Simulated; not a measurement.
# C4H12AlN: the cost of one run

The runs use an electronic-structure code, Gaussian basis; the settings change from run to run.

1 further run of the same task is left out (it didn't finish). Runs told in other sessions of the task aren't counted.

### Step 1. The geometry

An earlier PBE0-D4 in a triple-zeta def2 set relaxation fixed the geometry.

18 atoms, charge 0, spin multiplicity 1.

Atoms are counted from 1 here; the program's logs count them from 0.

Bond lengths: C1–C2 1.529 Å, C1–H7 1.093 Å, C1–H8 1.092 Å, C1–H9 1.094 Å, C2–C3 1.529 Å, C2–C4 1.521 Å, C2–N5 1.458 Å, C3–H10 1.092 Å, C3–H11 1.093 Å, C3–H12 1.094 Å, C4–H13 1.093 Å, C4–H14 1.092 Å, C4–H15 1.093 Å, N5–Al6 1.771 Å, N5–H16 1.013 Å, Al6–H17 1.585 Å, Al6–H18 1.582 Å. Angles: C2–C1–H7 111.3°, C2–C1–H8 110.4°, C2–C1–H9 110.6°, H7–C1–H8 108.6°, H7–C1–H9 107.9°, H8–C1–H9 108.0°, C1–C2–C3 109.3°, C1–C2–C4 109.4°, C1–C2–N5 109.5°, C3–C2–C4 109.4°, C3–C2–N5 109.5°, C4–C2–N5 109.5°, C2–C3–H10 110.4°, C2–C3–H11 111.3°, C2–C3–H12 110.6°, H10–C3–H11 108.6°, H10–C3–H12 108.0°, H11–C3–H12 107.9° and more.

### Step 2. LC-wPBE/cc-pVTZ

Set apart from the defaults: charge +1, multiplicity 2, restricted open-shell orbitals, a point charge of 1.00 e beside it.

The input, in.yaml:

```yaml
crystal:
  periodic: [false, false, false]
  atoms:
    - {symbol: C, position_ang: [-0.261314, -1.719813, 0.191650]}
    - {symbol: C, position_ang: [0.199252, -0.286074, -0.071816]}
    - {symbol: C, position_ang: [1.726709, -0.245995, -0.120786]}
    - {symbol: C, position_ang: [-0.362730, 0.189770, -1.402710]}
    - {symbol: N, position_ang: [-0.277433, 0.583219, 0.996666]}
    - {symbol: Al, position_ang: [-1.324747, 2.009296, 1.077826]}
    - {symbol: H, position_ang: [0.097750, -2.400492, -0.584844]}
    - {symbol: H, position_ang: [-1.351992, -1.769623, 0.220790]}
    - {symbol: H, position_ang: [0.119912, -2.076010, 1.153022]}
    - {symbol: H, position_ang: [2.074372, 0.770522, -0.317562]}
    - {symbol: H, position_ang: [2.115680, -0.904437, -0.902041]}
    - {symbol: H, position_ang: [2.151024, -0.570380, 0.833774]}
    - {symbol: H, position_ang: [-0.045756, 1.212874, -1.621043]}
    - {symbol: H, position_ang: [-0.013664, -0.452924, -2.213488]}
    - {symbol: H, position_ang: [-1.455607, 0.167616, -1.399506]}
    - {symbol: H, position_ang: [0.092236, 0.274864, 1.887993]}
    - {symbol: H, position_ang: [-1.528470, 2.594405, 2.536877]}
    - {symbol: H, position_ang: [-1.992622, 2.634383, -0.213004]}
basis:
  gaussian: {orbitals: cc-pVTZ, point_charges: [{charge: 1.00, position_ang: [6.424, 0.003, -0.163]}]}
total_charge: 1
magnetization: {spin_polarized: false, initial_magnetization: 1}
hamiltonian: {xc: {name: LC-wPBE}}
output: {forces: true}
```

The run is started by

```sh
$ dft run in.yaml --threads 4 --pin off --events-out ev --progress --plain --max-ram 11315MiB
```

What time and memory should one allow on 4 threads of Arm Neoverse V1, shared host?

About 18 s, with a peak of 1.4 GiB.
